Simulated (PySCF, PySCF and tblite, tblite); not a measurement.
# imidazole-4-carboxaldehyde (C₄H₄N₂O): a path driven as rotation about a bond, and NMR exchange, part 2 of 2

PySCF and tblite. Atoms count from 0.

## (11) Shieldings, start: PBE0/pcSseg-1

What the job is given:

```
{"job": {"kind": "nmr", "xc": "PBE0", "basis": "pcSseg-1", "grid": 3, "pop": false}, "charge": 0, "multiplicity": 1}
O      2.387996    -0.717890     0.907679
C      1.834921     0.100264     0.207938
C      0.416096     0.133517    -0.037559
C     -0.389324     0.970813    -0.792463
N     -1.674159     0.584263    -0.702118
C     -1.682242    -0.465418     0.085669
N     -0.450794    -0.781298     0.514994
H      2.394799     0.902135    -0.306539
H     -0.103447     1.817068    -1.384177
H     -2.565613    -1.009069     0.356774
H     -0.162807    -1.531715     1.123838
```

Output:

```text
coarse grid: 10040 points
cycle   1  E = -338.9528292233  dE =  1.561e+00  |g| = 7.953e-01  |ddm| = 3.221e+00
cycle   2  E = -338.4886828441  dE =  4.641e-01  |g| = 1.704e+00  |ddm| = 2.872e+00
cycle   3  E = -339.0819686911  dE = -5.933e-01  |g| = 1.210e-01  |ddm| = 2.229e+00
cycle   4  E = -339.0832073353  dE = -1.239e-03  |g| = 1.060e-01  |ddm| = 2.015e-01
cycle   5  E = -339.0855975547  dE = -2.390e-03  |g| = 2.463e-02  |ddm| = 9.760e-02
cycle   6  E = -339.0857143527  dE = -1.168e-04  |g| = 8.868e-03  |ddm| = 2.370e-02
cycle   7  E = -339.0857311684  dE = -1.682e-05  |g| = 2.491e-03  |ddm| = 9.055e-03
cycle   8  E = -339.0857324251  dE = -1.257e-06  |g| = 8.382e-04  |ddm| = 2.417e-03
final grid: 137592 points
cycle   9  E = -339.1332506855  dE = -1.361e-05  |g| = 1.194e-02  |ddm| = 2.821e-02
cycle  10  E = -339.1331731212  dE =  7.756e-05  |g| = 2.331e-02  |ddm| = 2.917e-02
cycle  11  E = -339.1332785305  dE = -1.054e-04  |g| = 2.197e-03  |ddm| = 2.108e-02
cycle  12  E = -339.1332794712  dE = -9.407e-07  |g| = 3.526e-04  |ddm| = 1.892e-03
cycle  13  E = -339.1332794953  dE = -2.411e-08  |g| = 1.541e-04  |ddm| = 3.896e-04
cycle  14  E = -339.1332795004  dE = -5.105e-09  |g| = 3.829e-05  |ddm| = 1.398e-04
cycle  15  E = -339.1332795007  dE = -2.758e-10  |g| = 1.764e-05  |ddm| = 4.166e-05
converged SCF energy = -339.1332795007

GIAO shielding tensors (ppm)
atom      isotropic    diamagn.    paramagn.     s11        s22        s33       span
  0 O     -277.946     398.688    -676.634   -869.816   -364.083    400.061   1269.877
  1 C        4.594     242.316    -237.722    -84.965     -2.137    100.883    185.849
  2 C       49.755     259.126    -209.371    -10.008     31.512    127.761    137.770
  3 C       41.912     252.655    -210.744    -33.254     23.287    135.703    168.957
  4 N      -40.937     329.854    -370.791   -263.462   -109.098    249.750    513.212
  5 C       45.706     251.577    -205.871    -24.986     45.026    117.078    142.064
  6 N       89.091     328.089    -238.998    -20.986    100.913    187.347    208.333
  7 H       21.702      27.552      -5.850     18.868     22.132     24.106      5.238
  8 H       23.872      31.529      -7.657     21.729     23.863     26.024      4.294
  9 H       24.081      29.055      -4.974     20.245     25.128     26.869      6.624
 10 H       22.413      33.416     -11.003     16.677     23.116     27.446     10.769
```

Run time: 12 s. Hardware: 1 thread of Arm Neoverse V2, shared host; peak memory 0.73 GiB.

This run: HOMO -7.45 eV, LUMO -1.72 eV; dipole 1.17 D.

## (12) Single-point energy, saddle of leg 1: PBE0/pcSseg-1

What the job is given:

```
{"job": {"kind": "sp", "xc": "PBE0", "basis": "pcSseg-1", "grid": 3, "pop": false}, "charge": 0, "multiplicity": 1}
O      2.669602    -0.597686    -0.314429
C      1.859381     0.108097     0.216628
C      0.407902     0.096430    -0.056936
C     -0.348784     0.788402    -0.970434
N     -1.656011     0.467855    -0.825983
C     -1.716153    -0.397108     0.142245
N     -0.487553    -0.659128     0.653968
H      2.164690     0.866165     0.970141
H     -0.024335     1.488460    -1.712376
H     -2.612994    -0.855273     0.506597
H     -0.255746    -1.306214     1.390579
```

Output:

```text
coarse grid: 10040 points
cycle   1  E = -338.9175349072  dE =  1.579e+00  |g| = 8.170e-01  |ddm| = 3.201e+00
cycle   2  E = -338.4271421510  dE =  4.904e-01  |g| = 1.768e+00  |ddm| = 2.544e+00
cycle   3  E = -339.0583175112  dE = -6.312e-01  |g| = 1.068e-01  |ddm| = 1.887e+00
cycle   4  E = -339.0596714163  dE = -1.354e-03  |g| = 8.276e-02  |ddm| = 1.635e-01
cycle   5  E = -339.0611258538  dE = -1.454e-03  |g| = 2.136e-02  |ddm| = 7.526e-02
cycle   6  E = -339.0612147252  dE = -8.887e-05  |g| = 7.307e-03  |ddm| = 1.788e-02
cycle   7  E = -339.0612243955  dE = -9.670e-06  |g| = 2.564e-03  |ddm| = 6.859e-03
final grid: 137592 points
cycle   8  E = -339.1090416529  dE = -9.812e-06  |g| = 1.238e-02  |ddm| = 2.520e-02
cycle   9  E = -339.1089544723  dE =  8.718e-05  |g| = 2.461e-02  |ddm| = 2.617e-02
cycle  10  E = -339.1090710988  dE = -1.166e-04  |g| = 2.145e-03  |ddm| = 1.848e-02
cycle  11  E = -339.1090720443  dE = -9.455e-07  |g| = 2.701e-04  |ddm| = 1.737e-03
cycle  12  E = -339.1090720576  dE = -1.327e-08  |g| = 1.299e-04  |ddm| = 3.182e-04
cycle  13  E = -339.1090720610  dE = -3.447e-09  |g| = 2.559e-05  |ddm| = 1.061e-04
cycle  14  E = -339.1090720611  dE = -1.077e-10  |g| = 1.333e-05  |ddm| = 2.882e-05
converged SCF energy = -339.1090720611
```

Wall time 6.8 s (1 thread of Arm Neoverse V2, shared host); peak memory 0.57 GiB.

This run: HOMO -7.10 eV, LUMO -1.52 eV; dipole 3.45 D.

## (13) Shieldings, end: PBE0/pcSseg-1

What the job is given:

```
{"job": {"kind": "nmr", "xc": "PBE0", "basis": "pcSseg-1", "grid": 3, "pop": false}, "charge": 0, "multiplicity": 1}
O      2.692363     0.594733    -0.498098
C      1.843950     0.099041     0.200797
C      0.427913     0.088919    -0.071481
C     -0.315061     0.602060    -1.123033
N     -1.623067     0.345384    -0.940548
C     -1.708464    -0.309648     0.190305
N     -0.503121    -0.494071     0.760325
H      2.111825    -0.410109     1.152436
H      0.040524     1.134004    -1.981906
H     -2.625953    -0.661151     0.619391
H     -0.303781    -0.964889     1.628505
```

Output:

```text
coarse grid: 10040 points
cycle   1  E = -338.9327764846  dE =  1.577e+00  |g| = 8.232e-01  |ddm| = 3.214e+00
cycle   2  E = -338.3283110152  dE =  6.045e-01  |g| = 1.887e+00  |ddm| = 4.082e+00
cycle   3  E = -339.0761419605  dE = -7.478e-01  |g| = 1.075e-01  |ddm| = 3.288e+00
cycle   4  E = -339.0769094603  dE = -7.675e-04  |g| = 1.003e-01  |ddm| = 1.832e-01
cycle   5  E = -339.0789578426  dE = -2.048e-03  |g| = 2.275e-02  |ddm| = 9.268e-02
cycle   6  E = -339.0790524840  dE = -9.464e-05  |g| = 9.257e-03  |ddm| = 2.114e-02
cycle   7  E = -339.0790697103  dE = -1.723e-05  |g| = 2.592e-03  |ddm| = 9.033e-03
cycle   8  E = -339.0790710614  dE = -1.351e-06  |g| = 9.545e-04  |ddm| = 3.111e-03
final grid: 137592 points
cycle   9  E = -339.1268043087  dE = -1.358e-05  |g| = 1.182e-02  |ddm| = 2.822e-02
cycle  10  E = -339.1267278901  dE =  7.642e-05  |g| = 2.313e-02  |ddm| = 3.221e-02
cycle  11  E = -339.1268317225  dE = -1.038e-04  |g| = 2.089e-03  |ddm| = 2.413e-02
cycle  12  E = -339.1268325752  dE = -8.527e-07  |g| = 3.525e-04  |ddm| = 2.099e-03
cycle  13  E = -339.1268325985  dE = -2.329e-08  |g| = 1.913e-04  |ddm| = 4.957e-04
cycle  14  E = -339.1268326065  dE = -8.061e-09  |g| = 5.870e-05  |ddm| = 1.925e-04
cycle  15  E = -339.1268326072  dE = -6.935e-10  |g| = 1.463e-05  |ddm| = 5.211e-05
converged SCF energy = -339.1268326072

GIAO shielding tensors (ppm)
atom      isotropic    diamagn.    paramagn.     s11        s22        s33       span
  0 O     -300.604     397.412    -698.015   -906.804   -383.679    388.671   1295.475
  1 C        7.924     242.360    -234.436    -85.646     13.321     96.095    181.741
  2 C       50.558     260.892    -210.334    -28.063     52.652    127.085    155.148
  3 C       45.183     251.845    -206.662    -31.519     27.984    139.084    170.603
  4 N      -41.215     329.823    -371.037   -260.894   -115.757    253.007    513.901
  5 C       46.127     251.446    -205.320    -24.436     46.101    116.716    141.152
  6 N       85.617     329.012    -243.395    -11.329     93.567    174.613    185.942
  7 H       21.616      27.329      -5.713     18.265     22.352     24.231      5.966
  8 H       23.493      31.559      -8.066     20.469     24.102     25.907      5.438
  9 H       24.199      29.120      -4.922     20.474     24.988     27.135      6.661
 10 H       23.141      33.394     -10.254     19.031     22.805     27.587      8.556
```

Run time: 13 s. Hardware: 1 thread of Arm Neoverse V2, shared host; peak memory 0.73 GiB.

Key values: HOMO -7.37 eV, LUMO -1.70 eV; dipole 4.77 D.

## (14) Second level: PBE0/pcSseg-1 + D3(BJ)

What the job is given:

```
{"job": {"smiles": "O=Cc1cnc[nH]1", "charge": 0, "mult": 1, "motion": "rotation", "what": "aryl carbonyl or vinyl", "atoms": [2, 1], "drives": [{"terms": [["t", [3, 2, 1, 0], 0.25], ["t", [3, 2, 1, 7], 0.25], ["t", [6, 2, 1, 0], 0.25], ["t", [6, 2, 1, 7], 0.25]], "by": 180, "n": 12}], "study": "path", "level": {"kind": "nmr", "xc": "PBE0", "basis": "pcSseg-1", "wide": true, "grid": 3}, "fields": [600, 700, 900], "first": 3, "seed": 649, "kind": "pathvar"}, "charge": 0, "multiplicity": 1}
O      2.387996    -0.717890     0.907679
C      1.834921     0.100264     0.207938
C      0.416096     0.133517    -0.037559
C     -0.389324     0.970813    -0.792463
N     -1.674159     0.584263    -0.702118
C     -1.682242    -0.465418     0.085669
N     -0.450794    -0.781298     0.514994
H      2.394799     0.902135    -0.306539
H     -0.103447     1.817068    -1.384177
H     -2.565613    -1.009069     0.356774
H     -0.162807    -1.531715     1.123838
```

Output:

```text
stationary points (kcal/mol above the start)
  n  kind          group   xTB      DFT    lowest mode
  0  minimum      Cs       0.00     0.00     132.0
  1  saddle       C1      10.65    15.23    -198.9
  2  minimum      Cs       2.34     4.06     140.2

GFN2-xTB energies: T/K, barrier G, reaction G (kcal/mol), k forward, k back (1/s)
 150.00    10.16     2.18     0.0097       14.3
 200.00    10.22     2.17       56.6   1.33e+04
 250.00    10.29     2.16   1.05e+04   8.13e+05
 298.15    10.37     2.15   3.11e+05   1.17e+07
 350.00    10.47     2.14   4.24e+06   9.15e+07
 400.00    10.57     2.12   2.79e+07   4.03e+08
 500.00    10.81     2.09   3.94e+08   3.23e+09

PBE0/pcSseg-1 + D3(BJ) energies: T/K, barrier G, reaction G (kcal/mol), k forward, k back (1/s)
 150.00    14.75     3.90   2.05e-09   0.000969
 200.00    14.80     3.89   0.000557       9.89
 250.00    14.87     3.88       1.04   2.56e+03
 298.15    14.95     3.87        136   9.33e+04
 350.00    15.05     3.86   5.84e+03   1.49e+06
 400.00    15.15     3.84   8.76e+04    1.1e+07
 500.00    15.39     3.81   3.92e+06   1.81e+08
```

Run time: 70 s. Hardware: 1 thread of Arm Neoverse V2, shared host; peak memory 0.73 GiB. This counts the runs that the step sums up.

Barriers by level (kcal/mol; entropies in cal/(mol K)). Zero-point and thermal terms come from xTB in every row. ΔG‡ leaves symmetry out; the rate counts equivalent paths (a factor of 2); effective ΔG‡, where given, is the barrier that would give that rate by Eyring's equation alone:

```csv
level,ΔE‡,with zero-point,ΔH‡,ΔS‡,ΔG‡ (298 K),ΔE of reaction,k at 298 K (1/s),effective ΔG‡
GFN2-xTB,10.65,10.10,9.80,-1.9,10.37,2.34,3.1e+05,9.96
PBE0/pcSseg-1 + D3(BJ),15.23,14.68,14.38,-1.9,14.95,4.06,1.4e+02,14.54
```

## (15) What came out

This closing draws on all 2 parts.

| quantity | value |
| --- | --- |
| barrier (PBE0/pcSseg-1 + D3(BJ)) | ΔE‡ 15.2, ΔG‡(298 K) 14.9 kcal/mol |
| barrier (GFN2-xTB) | ΔE‡ 10.7 kcal/mol |
| rate at 298 K | 1.4e+02 s⁻¹ |
| end of the path | 4.1 kcal/mol from the start |

**Reading.** The barrier is 15.2 kcal/mol at the DFT level (xTB: 10.7); with thermal terms and the count of paths the DFT value gives a rate of 1.4e+02 s⁻¹ at 298 K. An error of 1.4 kcal/mol changes that rate tenfold.
